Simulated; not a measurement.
**Na (diamond type): a relaxation**

Wanted: a converged relaxation for Na (diamond type), and a check of what comes out. The structure is shown as the input types it.

Program: an electronic-structure code. Level of theory: DFT, LDA, PAW with the program's default frozen-core files, scalar-relativistic. These are calculated values, not measurements.

3 further runs of the same task are left out: 3 that didn't finish. Runs told in other sessions of the task aren't counted.

### Step 1. Starting point

It takes space group Fd-3m (No. 227, cubic). Conventional cell: a = 6.938 Å, b = 6.938 Å, c = 6.938 Å, α = 90.00°, β = 90.00°, γ = 90.00°. Na (site symmetry -43m) has 4 Na at 3.00 Å in its first shell of neighbours.

As a file:

```
CELL_PARAMETERS angstrom
0.00000 3.46905 3.46905
3.46905 0.00000 3.46905
3.46905 3.46905 0.00000
ATOMIC_POSITIONS crystal
Na 0.87500 0.87500 0.87500
Na 0.12500 0.12500 0.12500
```

### Step 2. Running it

input.yaml

```yaml
crystal:
  lattice:
    - [0.0, 3.4690467917, 3.4690467917]
    - [3.4690467917, 0.0, 3.4690467917]
    - [3.4690467917, 3.4690467917, 0.0]
  atoms:
    - { symbol: Na, position: [-0.125, -0.125, -0.125] }
    - { symbol: Na, position: [0.125, 0.125, 0.125] }
kpoints:
  mp_grid: { grid: [10, 10, 10] }
scf:
  occupations: { method: fermi_dirac, width: 0.08 }
  max_iter: 2
hamiltonian:
  xc: lda
  pseudopotentials: { kind: paw }
output:
  forces: true
  stress: true
relax:
  f_tol: 0.005
  max_steps: 40
  cell: {}
```

Command:

```sh
$ dft run input.yaml --threads 1 --pin off --max-ram 2048MiB --backend cpu --events-out ev --progress --plain --runs-dir out
```

Q: Will this input give a usable result? If not, why, and what should change?

No self-consistency after 2 cycles. The density residual dr2 fell from 0.0124 to 0.00371 eV (threshold 1.0e-7) and was still falling. Its numbers are not properties of the system.

Look at the input: scf.max_iter is 2. The cap on SCF cycles is too low for this system: the loop was cut off before the input and output densities agreed.

Fix: delete scf.max_iter (the default then holds).

Timing: of two timed runs behind this (inputs of 2 atoms; 1 unconverged or failed), the shorter lasted 1.4 s of wall time and the longer 13 s, on one thread of Arm Neoverse V1. The hosts were shared with other jobs. The program was a development build.
